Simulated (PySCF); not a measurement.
**CH₉GeN₃: core binding energies at several levels of theory**

Aim: compute the core binding energies of CH₉GeN₃ (`C[NH][GeH]([NH2])[NH2]`) at several levels, and see how far they spread and what each costs.

Programs: PySCF 2.14.0, with density-fitted response routines of our own. Each step states its level of theory. These are calculated values for one molecule in the gas phase, unless marked as measured. Atoms count from 0, in the outputs and in this text.

### Step 1. The molecule as given

14 atoms, charge 0, multiplicity 1; geometry from: GFN2-xTB. The atoms were then displaced at random by about 0.01 Å, so the start is not that level's minimum.

Bonds of the start (Å): C0–N1 1.43, N1–Ge2 1.82, Ge2–N3 1.84, Ge2–N4 1.82, C0–H5 1.10, C0–H6 1.12, C0–H7 1.08, N1–H8 1.03, Ge2–H9 1.53, N3–H10 1.02, N3–H11 0.98, N4–H12 1.00, N4–H13 0.99.

### Step 2. Geometry optimisation at PBE0-D3(BJ)/def2-SVP

Job settings and geometry (Å):

```
{"job": {"xc": "PBE0", "basis": "def2-SVP", "d3": "d3bj", "grid": 1, "shake": 0.01, "kind": "geom"}, "charge": 0, "multiplicity": 1}
C     -1.857970    -0.245050    -0.171820
N     -1.072540    -0.185950     1.023260
Ge     0.714750     0.122680     0.955600
N      1.168050     1.421520    -0.263040
N      1.694400    -1.296080     0.361470
H     -2.787350    -0.800590     0.000190
H     -2.163400     0.772270    -0.532020
H     -1.289670    -0.696220    -0.971510
H     -1.561760     0.286180     1.794770
H      1.134700     0.347430     2.413170
H      0.741970     2.335030    -0.081330
H      2.125180     1.520700    -0.452610
H      1.479470    -2.160750     0.815960
H      1.667020    -1.436230    -0.619820
```

Run with:

```console
$ OMP_NUM_THREADS=1 python probes_run.py task.json out
```

The driver reads the jobs from task.json and runs them one after another.

Standard output:

```text
step   0  E = -2283.89668338  max force = 0.043834
step   1  E = -2283.90037479  max force = 0.011970
step   2  E = -2283.90077740  max force = 0.002409
step   3  E = -2283.90087235  max force = 0.001108
step   4  E = -2283.90093821  max force = 0.001467
step   5  E = -2283.90099392  max force = 0.001078
step   6  E = -2283.90104139  max force = 0.000769
step   7  E = -2283.90106880  max force = 0.000607
step   8  E = -2283.90107852  max force = 0.000437
optimisation converged
```

It took 78 s on 1 thread of Arm Neoverse V2, shared host; peak memory 0.53 GiB.

The steps of the relaxation:

| step | energy from step 0 (eV) | largest force component (eV/Å) |
| --- | --- | --- |
| 0 | 0.0000 | 2.2540 |
| 1 | -0.1004 | 0.6155 |
| 2 | -0.1114 | 0.1239 |
| 3 | -0.1140 | 0.0570 |
| 4 | -0.1158 | 0.0754 |
| 5 | -0.1173 | 0.0554 |
| 6 | -0.1186 | 0.0395 |
| 7 | -0.1193 | 0.0312 |
| 8 | -0.1196 | 0.0225 |

Distances of close pairs at the start and the end, largest changes first:

| bond | before (Å) | after (Å) | change (Å) |
| --- | --- | --- | --- |
| N3–H11 | 0.981 | 1.017 | +0.036 |
| N4–H13 | 0.992 | 1.017 | +0.025 |
| C0–H7 | 1.080 | 1.102 | +0.022 |
| N4–H12 | 1.000 | 1.016 | +0.016 |
| N1–H8 | 1.028 | 1.013 | -0.016 |
| C0–H6 | 1.122 | 1.108 | -0.013 |
| Ge2–H9 | 1.533 | 1.544 | +0.011 |
| C0–H5 | 1.096 | 1.105 | +0.009 |

The end geometry stands in the next job.

| at the end point | value |
| --- | --- |
| point group (found at 0.08 Å tolerance) | C1 |
| rotational constants (GHz, main isotopes) | 4.520, 2.470, 2.133 |
| dipole moment (D) | 0.91 |

### Step 3. Core-electron binding energies: SCAN, X2C

Job settings and geometry (Å):

```
{"job": {"kind": "xps"}, "charge": 0, "multiplicity": 1}
C     -1.879541    -0.179168    -0.171012
N     -1.050844    -0.113509     1.003458
Ge     0.760306     0.088346     0.971271
N      1.162724     1.436029    -0.200801
N      1.707473    -1.305810     0.264715
H     -2.728626    -0.873487    -0.036114
H     -2.298145     0.794970    -0.494240
H     -1.292399    -0.564286    -1.020150
H     -1.532981     0.153606     1.853160
H      1.159565     0.241663     2.455146
H      0.691485     2.318609    -0.026495
H      2.155547     1.607441    -0.336383
H      1.582371    -2.196924     0.736342
H      1.561462    -1.436349    -0.733044
```

Level: delta-SCF UKS SCAN, pcX-2 on the ionised atom, pcseg-1 elsewhere, spin-free X2C.

Standard output:

```text
ground state, core basis on atom 0 (C), 159 functions
  cycle   1  E = -2301.61089581  |g| = 7.36e-01
  cycle   2  E = -2301.40628941  |g| = 1.17e+00
  cycle   3  E = -2301.73048269  |g| = 7.01e-02
  cycle   4  E = -2301.73183746  |g| = 3.00e-02
  cycle   5  E = -2301.73200343  |g| = 1.55e-02
  cycle   6  E = -2301.73205664  |g| = 3.31e-03
  cycle   7  E = -2301.73206006  |g| = 1.63e-03
  cycle   8  E = -2301.73206055  |g| = 3.59e-04
  E(ground) = -2301.87561580 Eh
hole in C 1s of atom 0
  cycle   1  E = -2290.47355827  |g| = 1.50e+00
  cycle   2  E = -2288.52527470  |g| = 2.37e+00
  cycle   3  E = -2290.81215033  |g| = 6.53e-01
  cycle   4  E = -2290.93031505  |g| = 4.67e-01
  cycle   5  E = -2291.02380164  |g| = 1.00e-01
  cycle   6  E = -2291.02791317  |g| = 3.04e-02
  cycle   7  E = -2291.02833477  |g| = 1.51e-02
  cycle   8  E = -2291.02843414  |g| = 7.89e-03
  cycle   9  E = -2291.02847847  |g| = 2.81e-03
  cycle  10  E = -2291.02848674  |g| = 1.80e-03
  cycle  11  E = -2291.02848782  |g| = 7.91e-04
  cycle  12  E = -2291.02848770  |g| = 1.94e-04
  E(ion) = -2291.17123869 Eh   <S^2> = 0.7714   hole on atom = 1.000   binding energy = 291.281 eV
ground state, core basis on atom 1 (N), 159 functions
  cycle   1  E = -2301.74715903  |g| = 7.48e-02
  cycle   2  E = -2301.74709085  |g| = 2.97e-02
  cycle   3  E = -2301.74702553  |g| = 3.46e-02
  cycle   4  E = -2301.74726408  |g| = 5.89e-03
  cycle   5  E = -2301.74727403  |g| = 7.01e-04
  cycle   6  E = -2301.74727387  |g| = 2.04e-04
  E(ground) = -2301.88977130 Eh
hole in N 1s of atom 1
  cycle   1  E = -2286.19003265  |g| = 1.87e+00
  cycle   2  E = -2285.26351233  |g| = 2.23e+00
  cycle   3  E = -2286.79294427  |g| = 5.20e-01
  cycle   4  E = -2286.82971702  |g| = 3.92e-01
  cycle   5  E = -2286.90350075  |g| = 7.54e-02
  cycle   6  E = -2286.90576448  |g| = 2.74e-02
  cycle   7  E = -2286.90608542  |g| = 9.07e-03
  cycle   8  E = -2286.90612507  |g| = 2.44e-03
  cycle   9  E = -2286.90613010  |g| = 9.72e-04
  cycle  10  E = -2286.90612926  |g| = 3.71e-04
  E(ion) = -2287.04803395 Eh   <S^2> = 0.7663   hole on atom = 1.000   binding energy = 403.864 eV
ground state, core basis on atom 3 (N), 159 functions
  cycle   1  E = -2301.74768830  |g| = 7.44e-02
  cycle   2  E = -2301.74763769  |g| = 2.68e-02
  cycle   3  E = -2301.74749881  |g| = 3.68e-02
  cycle   4  E = -2301.74779576  |g| = 3.63e-03
  cycle   5  E = -2301.74779050  |g| = 7.83e-04
  cycle   6  E = -2301.74779126  |g| = 1.99e-04
  E(ground) = -2301.89042831 Eh
hole in N 1s of atom 3
  cycle   1  E = -2286.18816508  |g| = 1.86e+00
  cycle   2  E = -2284.69094469  |g| = 2.36e+00
  cycle   3  E = -2286.62728480  |g| = 7.54e-01
  cycle   4  E = -2286.77476248  |g| = 5.01e-01
  cycle   5  E = -2286.88829473  |g| = 1.28e-01
  cycle   6  E = -2286.89404610  |g| = 6.23e-02
  cycle   7  E = -2286.89578855  |g| = 1.13e-02
  cycle   8  E = -2286.89585222  |g| = 3.30e-03
  cycle   9  E = -2286.89585847  |g| = 1.15e-03
  cycle  10  E = -2286.89585970  |g| = 4.47e-04
  E(ion) = -2287.03811173 Eh   <S^2> = 0.7663   hole on atom = 1.000   binding energy = 404.152 eV
```

It took 26 s on 1 thread of Arm Neoverse V2, shared host; peak memory 0.54 GiB.

The holes in one table. −ε is the ground-state orbital energy:

| hole | stands for | environment | ΔSCF (eV) | −ε (eV) | ⟨S²⟩ |
| --- | --- | --- | --- | --- | --- |
| C1s on C0 | C0 | methyl carbon bonded to N | 291.28 | 274.0 | 0.771 |
| N1s on N1 | N1 | nitrogen bonded to C, Ge, H | 403.86 | 385.2 | 0.766 |
| N1s on N3 | N3, N4 | nitrogen bonded to Ge, 2 H | 404.15 | 385.2 | 0.766 |

Each hole run stands for the others of its class of like atoms.

### Step 4. Core holes by ΔSCF: B3LYP, X2C

Settings changed since step 3:

```diff
@@ -1,2 +1,2 @@
-{"job": {"kind": "xps"}, "charge": 0, "multiplicity": 1}
+{"job": {"kind": "xps", "xc": "B3LYP"}, "charge": 0, "multiplicity": 1}
 C     -1.879541    -0.179168    -0.171012
```

With the program's defaults for keys left out, this is: delta-SCF UKS B3LYP, pcX-2 on the ionised atom, pcseg-1 elsewhere, spin-free X2C.

Standard output:

```text
ground state, core basis on atom 0 (C), 159 functions
  cycle   1  E = -2301.82709533  |g| = 6.57e-01
  cycle   2  E = -2301.70678230  |g| = 9.78e-01
  cycle   3  E = -2301.92331780  |g| = 4.62e-02
  cycle   4  E = -2301.92375834  |g| = 2.11e-02
  cycle   5  E = -2301.92384699  |g| = 8.13e-03
  cycle   6  E = -2301.92385809  |g| = 2.11e-03
  cycle   7  E = -2301.92385955  |g| = 3.72e-04
  E(ground) = -2301.92688662 Eh
hole in C 1s of atom 0
  cycle   1  E = -2290.66854722  |g| = 1.51e+00
  cycle   2  E = -2289.96739713  |g| = 1.85e+00
  cycle   3  E = -2291.16962931  |g| = 3.24e-01
  cycle   4  E = -2291.19476040  |g| = 2.18e-01
  cycle   5  E = -2291.21513855  |g| = 4.77e-02
  cycle   6  E = -2291.21614973  |g| = 8.08e-03
  cycle   7  E = -2291.21617849  |g| = 3.45e-03
  cycle   8  E = -2291.21618403  |g| = 1.59e-03
  cycle   9  E = -2291.21618646  |g| = 5.92e-04
  cycle  10  E = -2291.21618623  |g| = 3.56e-04
  E(ion) = -2291.21930482 Eh   <S^2> = 0.7603   hole on atom = 1.000   binding energy = 291.368 eV
ground state, core basis on atom 1 (N), 159 functions
  cycle   1  E = -2301.93790312  |g| = 5.31e-02
  cycle   2  E = -2301.93783626  |g| = 2.52e-02
  cycle   3  E = -2301.93781221  |g| = 2.73e-02
  cycle   4  E = -2301.93796170  |g| = 2.02e-03
  cycle   5  E = -2301.93796329  |g| = 4.13e-04
  E(ground) = -2301.94123845 Eh
hole in N 1s of atom 1
  cycle   1  E = -2286.39046112  |g| = 1.88e+00
  cycle   2  E = -2285.70523997  |g| = 2.13e+00
  cycle   3  E = -2287.04063449  |g| = 3.85e-01
  cycle   4  E = -2287.06615274  |g| = 2.65e-01
  cycle   5  E = -2287.09771584  |g| = 4.55e-02
  cycle   6  E = -2287.09853152  |g| = 1.14e-02
  cycle   7  E = -2287.09858259  |g| = 4.27e-03
  cycle   8  E = -2287.09859104  |g| = 1.21e-03
  cycle   9  E = -2287.09859186  |g| = 4.61e-04
  E(ion) = -2287.10186262 Eh   <S^2> = 0.7592   hole on atom = 1.000   binding energy = 403.800 eV
ground state, core basis on atom 3 (N), 159 functions
  cycle   1  E = -2301.93880659  |g| = 5.40e-02
  cycle   2  E = -2301.93874904  |g| = 2.59e-02
  cycle   3  E = -2301.93873602  |g| = 2.71e-02
  cycle   4  E = -2301.93889231  |g| = 1.96e-03
  cycle   5  E = -2301.93889190  |g| = 4.54e-04
  E(ground) = -2301.94217553 Eh
hole in N 1s of atom 3
  cycle   1  E = -2286.38905149  |g| = 1.87e+00
  cycle   2  E = -2285.74389741  |g| = 2.08e+00
  cycle   3  E = -2287.01349842  |g| = 4.26e-01
  cycle   4  E = -2287.03036504  |g| = 3.52e-01
  cycle   5  E = -2287.08691768  |g| = 5.14e-02
  cycle   6  E = -2287.08780479  |g| = 2.52e-02
  cycle   7  E = -2287.08808227  |g| = 3.54e-03
  cycle   8  E = -2287.08808831  |g| = 9.00e-04
  cycle   9  E = -2287.08809044  |g| = 3.68e-04
  E(ion) = -2287.09165925 Eh   <S^2> = 0.7593   hole on atom = 1.000   binding energy = 404.103 eV
```

Run time: 34 s. Hardware: 1 thread of Arm Neoverse V2, shared host; peak memory 0.72 GiB.

Binding energies by hole, beside the orbital energy of the ground state; the difference holds orbital relaxation and, for a density functional, its self-interaction error:

| hole | stands for | environment | ΔSCF (eV) | −ε (eV) | ⟨S²⟩ |
| --- | --- | --- | --- | --- | --- |
| C1s on C0 | C0 | methyl carbon bonded to N | 291.37 | 277.4 | 0.760 |
| N1s on N1 | N1 | nitrogen bonded to C, Ge, H | 403.80 | 388.9 | 0.759 |
| N1s on N3 | N3, N4 | nitrogen bonded to Ge, 2 H | 404.10 | 389.0 | 0.759 |

Each hole run stands for the others of its class of like atoms.

### Step 5. X-ray photoelectron lines: PBE0, X2C

Settings changed since step 4:

```diff
@@ -1,2 +1,2 @@
-{"job": {"kind": "xps", "xc": "B3LYP"}, "charge": 0, "multiplicity": 1}
+{"job": {"kind": "xps", "xc": "PBE0"}, "charge": 0, "multiplicity": 1}
 C     -1.879541    -0.179168    -0.171012
```

Method: delta-SCF UKS PBE0, pcX-2 on the ionised atom, pcseg-1 elsewhere, spin-free X2C.

Standard output:

```text
ground state, core basis on atom 0 (C), 159 functions
  cycle   1  E = -2301.28815526  |g| = 5.71e-01
  cycle   2  E = -2301.22835354  |g| = 7.69e-01
  cycle   3  E = -2301.36124981  |g| = 3.81e-02
  cycle   4  E = -2301.36155419  |g| = 1.48e-02
  cycle   5  E = -2301.36159555  |g| = 6.33e-03
  cycle   6  E = -2301.36160176  |g| = 1.40e-03
  cycle   7  E = -2301.36160475  |g| = 3.21e-04
  E(ground) = -2301.36399431 Eh
hole in C 1s of atom 0
  cycle   1  E = -2290.12890348  |g| = 1.51e+00
  cycle   2  E = -2289.67752102  |g| = 1.66e+00
  cycle   3  E = -2290.64252502  |g| = 2.77e-01
  cycle   4  E = -2290.66888403  |g| = 1.20e-01
  cycle   5  E = -2290.67461383  |g| = 3.93e-02
  cycle   6  E = -2290.67530260  |g| = 6.29e-03
  cycle   7  E = -2290.67532581  |g| = 2.89e-03
  cycle   8  E = -2290.67533126  |g| = 1.37e-03
  cycle   9  E = -2290.67533330  |g| = 4.36e-04
  E(ion) = -2290.67780645 Eh   <S^2> = 0.7635   hole on atom = 1.000   binding energy = 290.786 eV
ground state, core basis on atom 1 (N), 159 functions
  cycle   1  E = -2301.37633450  |g| = 7.32e-02
  cycle   2  E = -2301.37629569  |g| = 2.40e-02
  cycle   3  E = -2301.37624978  |g| = 2.86e-02
  cycle   4  E = -2301.37641288  |g| = 2.48e-03
  cycle   5  E = -2301.37641367  |g| = 2.93e-04
  E(ground) = -2301.37903789 Eh
hole in N 1s of atom 1
  cycle   1  E = -2285.84290871  |g| = 1.88e+00
  cycle   2  E = -2285.32079745  |g| = 2.00e+00
  cycle   3  E = -2286.50485125  |g| = 3.51e-01
  cycle   4  E = -2286.53267957  |g| = 2.09e-01
  cycle   5  E = -2286.55202384  |g| = 3.83e-02
  cycle   6  E = -2286.55261336  |g| = 8.00e-03
  cycle   7  E = -2286.55263818  |g| = 3.61e-03
  cycle   8  E = -2286.55264574  |g| = 1.17e-03
  cycle   9  E = -2286.55264658  |g| = 4.63e-04
  E(ion) = -2286.55526499 Eh   <S^2> = 0.7613   hole on atom = 1.000   binding energy = 403.375 eV
ground state, core basis on atom 3 (N), 159 functions
  cycle   1  E = -2301.37684412  |g| = 7.53e-02
  cycle   2  E = -2301.37673042  |g| = 3.55e-02
  cycle   3  E = -2301.37674472  |g| = 3.43e-02
  cycle   4  E = -2301.37699860  |g| = 2.15e-03
  cycle   5  E = -2301.37700048  |g| = 5.73e-04
  cycle   6  E = -2301.37700219  |g| = 9.88e-05
  E(ground) = -2301.37962894 Eh
hole in N 1s of atom 3
  cycle   1  E = -2285.84303444  |g| = 1.87e+00
  cycle   2  E = -2285.41569191  |g| = 1.92e+00
  cycle   3  E = -2286.49549769  |g| = 3.51e-01
  cycle   4  E = -2286.51576371  |g| = 2.46e-01
  cycle   5  E = -2286.54320522  |g| = 3.70e-02
  cycle   6  E = -2286.54370079  |g| = 1.54e-02
  cycle   7  E = -2286.54380753  |g| = 3.14e-03
  cycle   8  E = -2286.54381436  |g| = 9.10e-04
  cycle   9  E = -2286.54381353  |g| = 3.59e-04
  E(ion) = -2286.54667667 Eh   <S^2> = 0.7613   hole on atom = 1.000   binding energy = 403.625 eV
```

Wall time 33 s (1 thread of Arm Neoverse V2, shared host); peak memory 0.72 GiB.

The holes in one table. −ε is the ground-state orbital energy:

| hole | stands for | environment | ΔSCF (eV) | −ε (eV) | ⟨S²⟩ |
| --- | --- | --- | --- | --- | --- |
| C1s on C0 | C0 | methyl carbon bonded to N | 290.79 | 278.7 | 0.763 |
| N1s on N1 | N1 | nitrogen bonded to C, Ge, H | 403.38 | 390.8 | 0.761 |
| N1s on N3 | N3, N4 | nitrogen bonded to Ge, 2 H | 403.63 | 390.8 | 0.761 |

Each hole run stands for the others of its class of like atoms.

### Step 6. X-ray photoelectron lines: PBE, X2C

Settings changed since step 5:

```diff
@@ -1,2 +1,2 @@
-{"job": {"kind": "xps", "xc": "PBE0"}, "charge": 0, "multiplicity": 1}
+{"job": {"kind": "xps", "xc": "PBE"}, "charge": 0, "multiplicity": 1}
 C     -1.879541    -0.179168    -0.171012
```

Method: delta-SCF UKS PBE, pcX-2 on the ionised atom, pcseg-1 elsewhere, spin-free X2C.

Standard output:

```text
ground state, core basis on atom 0 (C), 159 functions
  cycle   1  E = -2301.16601144  |g| = 7.61e-01
  cycle   2  E = -2300.81187891  |g| = 1.43e+00
  cycle   3  E = -2301.29699566  |g| = 8.74e-02
  cycle   4  E = -2301.29875663  |g| = 4.73e-02
  cycle   5  E = -2301.29919216  |g| = 1.78e-02
  cycle   6  E = -2301.29926005  |g| = 5.67e-03
  cycle   7  E = -2301.29926397  |g| = 1.01e-03
  cycle   8  E = -2301.29926357  |g| = 4.19e-04
  E(ground) = -2301.30260838 Eh
hole in C 1s of atom 0
  cycle   1  E = -2290.07945819  |g| = 1.52e+00
  cycle   2  E = -2285.36414533  |g| = 3.09e+00
  cycle   3  E = -2290.05580828  |g| = 1.07e+00
  cycle   4  E = -2290.48980227  |g| = 5.75e-01
  cycle   5  E = -2290.61431892  |g| = 1.75e-01
  cycle   6  E = -2290.62594106  |g| = 7.08e-02
  cycle   7  E = -2290.62810997  |g| = 1.89e-02
  cycle   8  E = -2290.62827629  |g| = 6.57e-03
  cycle   9  E = -2290.62829412  |g| = 2.26e-03
  cycle  10  E = -2290.62829644  |g| = 1.08e-03
  cycle  11  E = -2290.62829568  |g| = 1.89e-04
  E(ion) = -2290.63175733 Eh   <S^2> = 0.7609   hole on atom = 1.000   binding energy = 290.369 eV
ground state, core basis on atom 1 (N), 159 functions
  cycle   1  E = -2301.31316803  |g| = 9.10e-02
  cycle   2  E = -2301.31291396  |g| = 4.04e-02
  cycle   3  E = -2301.31240945  |g| = 6.35e-02
  cycle   4  E = -2301.31324909  |g| = 4.76e-03
  cycle   5  E = -2301.31325484  |g| = 9.78e-04
  cycle   6  E = -2301.31325341  |g| = 2.51e-04
  E(ground) = -2301.31690495 Eh
hole in N 1s of atom 1
  cycle   1  E = -2285.79085193  |g| = 1.89e+00
  cycle   2  E = -2282.12512740  |g| = 3.01e+00
  cycle   3  E = -2285.99283625  |g| = 1.02e+00
  cycle   4  E = -2286.39006565  |g| = 5.02e-01
  cycle   5  E = -2286.49152604  |g| = 1.53e-01
  cycle   6  E = -2286.50189805  |g| = 2.28e-02
  cycle   7  E = -2286.50208892  |g| = 1.35e-02
  cycle   8  E = -2286.50216809  |g| = 5.41e-03
  cycle   9  E = -2286.50217833  |g| = 1.29e-03
  cycle  10  E = -2286.50218245  |g| = 1.87e-04
  E(ion) = -2286.50583272 Eh   <S^2> = 0.7592   hole on atom = 1.000   binding energy = 403.030 eV
ground state, core basis on atom 3 (N), 159 functions
  cycle   1  E = -2301.31401930  |g| = 9.14e-02
  cycle   2  E = -2301.31376072  |g| = 4.12e-02
  cycle   3  E = -2301.31325924  |g| = 6.28e-02
  cycle   4  E = -2301.31413094  |g| = 4.47e-03
  cycle   5  E = -2301.31413608  |g| = 1.47e-03
  cycle   6  E = -2301.31413593  |g| = 3.32e-04
  E(ground) = -2301.31778999 Eh
hole in N 1s of atom 3
  cycle   1  E = -2285.79184995  |g| = 1.88e+00
  cycle   2  E = -2282.14419243  |g| = 3.05e+00
  cycle   3  E = -2286.03808315  |g| = 9.60e-01
  cycle   4  E = -2286.31256918  |g| = 6.30e-01
  cycle   5  E = -2286.47852070  |g| = 1.83e-01
  cycle   6  E = -2286.48867931  |g| = 1.11e-01
  cycle   7  E = -2286.49417871  |g| = 1.93e-02
  cycle   8  E = -2286.49434786  |g| = 5.44e-03
  cycle   9  E = -2286.49436119  |g| = 1.31e-03
  cycle  10  E = -2286.49436333  |g| = 3.89e-04
  E(ion) = -2286.49835142 Eh   <S^2> = 0.7593   hole on atom = 1.000   binding energy = 403.257 eV
```

Run time: 17 s. Hardware: 1 thread of Arm Neoverse V2, shared host; peak memory 0.56 GiB.

The holes in one table. −ε is the ground-state orbital energy:

| hole | stands for | environment | ΔSCF (eV) | −ε (eV) | ⟨S²⟩ |
| --- | --- | --- | --- | --- | --- |
| C1s on C0 | C0 | methyl carbon bonded to N | 290.37 | 269.4 | 0.761 |
| N1s on N1 | N1 | nitrogen bonded to C, Ge, H | 403.03 | 380.0 | 0.759 |
| N1s on N3 | N3, N4 | nitrogen bonded to Ge, 2 H | 403.26 | 380.0 | 0.759 |

Each hole run stands for the others of its class of like atoms.

### Step 7. X-ray photoelectron lines: HF, X2C

Settings changed since step 6:

```diff
@@ -1,2 +1,2 @@
-{"job": {"kind": "xps", "xc": "PBE"}, "charge": 0, "multiplicity": 1}
+{"job": {"kind": "xps", "xc": "HF"}, "charge": 0, "multiplicity": 1}
 C     -1.879541    -0.179168    -0.171012
```

Level: delta-SCF UKS HF, pcX-2 on the ionised atom, pcseg-1 elsewhere, spin-free X2C.

Standard output:

```text
ground state, core basis on atom 0 (C), 159 functions
  cycle   1  E = -2298.80803263  |g| = 4.06e-01
  cycle   2  E = -2298.85587521  |g| = 1.31e-01
  cycle   3  E = -2298.86032196  |g| = 5.38e-02
  cycle   4  E = -2298.86109754  |g| = 7.72e-03
  cycle   5  E = -2298.86112313  |g| = 2.15e-03
  cycle   6  E = -2298.86112588  |g| = 8.17e-04
  cycle   7  E = -2298.86112638  |g| = 2.78e-04
  E(ground) = -2298.86112638 Eh
hole in C 1s of atom 0
  cycle   1  E = -2287.61173662  |g| = 1.49e+00
  cycle   2  E = -2287.96764835  |g| = 7.54e-01
  cycle   3  E = -2288.15171512  |g| = 1.06e-01
  cycle   4  E = -2288.15647096  |g| = 2.40e-02
  cycle   5  E = -2288.15706593  |g| = 1.62e-02
  cycle   6  E = -2288.15750586  |g| = 9.38e-03
  cycle   7  E = -2288.15773871  |g| = 2.80e-03
  cycle   8  E = -2288.15775661  |g| = 8.88e-04
  cycle   9  E = -2288.15775758  |g| = 3.11e-04
  E(ion) = -2288.15775758 Eh   <S^2> = 0.7898   hole on atom = 1.000   binding energy = 291.254 eV
ground state, core basis on atom 1 (N), 159 functions
  cycle   1  E = -2298.87869198  |g| = 3.37e-02
  cycle   2  E = -2298.87883013  |g| = 6.40e-03
  cycle   3  E = -2298.87883906  |g| = 3.30e-03
  cycle   4  E = -2298.87884149  |g| = 5.81e-04
  cycle   5  E = -2298.87884165  |g| = 1.99e-04
  E(ground) = -2298.87884165 Eh
hole in N 1s of atom 1
  cycle   1  E = -2283.34483732  |g| = 1.85e+00
  cycle   2  E = -2283.74313043  |g| = 1.06e+00
  cycle   3  E = -2284.04597363  |g| = 1.17e-01
  cycle   4  E = -2284.05085505  |g| = 2.57e-02
  cycle   5  E = -2284.05135002  |g| = 1.52e-02
  cycle   6  E = -2284.05163740  |g| = 7.00e-03
  cycle   7  E = -2284.05172268  |g| = 2.16e-03
  cycle   8  E = -2284.05173006  |g| = 7.76e-04
  cycle   9  E = -2284.05173091  |g| = 3.20e-04
  E(ion) = -2284.05173091 Eh   <S^2> = 0.7777   hole on atom = 1.000   binding energy = 403.466 eV
ground state, core basis on atom 3 (N), 159 functions
  cycle   1  E = -2298.87821344  |g| = 3.89e-02
  cycle   2  E = -2298.87841949  |g| = 1.33e-02
  cycle   3  E = -2298.87845335  |g| = 5.24e-03
  cycle   4  E = -2298.87846013  |g| = 6.97e-04
  cycle   5  E = -2298.87846041  |g| = 2.44e-04
  E(ground) = -2298.87846041 Eh
hole in N 1s of atom 3
  cycle   1  E = -2283.33910866  |g| = 1.84e+00
  cycle   2  E = -2283.75471374  |g| = 1.02e+00
  cycle   3  E = -2284.03163805  |g| = 1.08e-01
  cycle   4  E = -2284.03574636  |g| = 2.42e-02
  cycle   5  E = -2284.03623699  |g| = 1.51e-02
  cycle   6  E = -2284.03652603  |g| = 6.70e-03
  cycle   7  E = -2284.03660596  |g| = 2.11e-03
  cycle   8  E = -2284.03661311  |g| = 8.95e-04
  cycle   9  E = -2284.03661395  |g| = 3.31e-04
  E(ion) = -2284.03661395 Eh   <S^2> = 0.7778   hole on atom = 1.000   binding energy = 403.867 eV
```

Run time: 21 s. Hardware: 1 thread of Arm Neoverse V2, shared host; peak memory 0.53 GiB.

The holes in one table. −ε is the ground-state orbital energy:

| hole | stands for | environment | ΔSCF (eV) | −ε (eV) | ⟨S²⟩ |
| --- | --- | --- | --- | --- | --- |
| C1s on C0 | C0 | methyl carbon bonded to N | 291.25 | 306.1 | 0.790 |
| N1s on N1 | N1 | nitrogen bonded to C, Ge, H | 403.47 | 422.7 | 0.778 |
| N1s on N3 | N3, N4 | nitrogen bonded to Ge, 2 H | 403.87 | 422.9 | 0.778 |

Each hole run stands for the others of its class of like atoms.

(Part 1 of 2 ends here.)
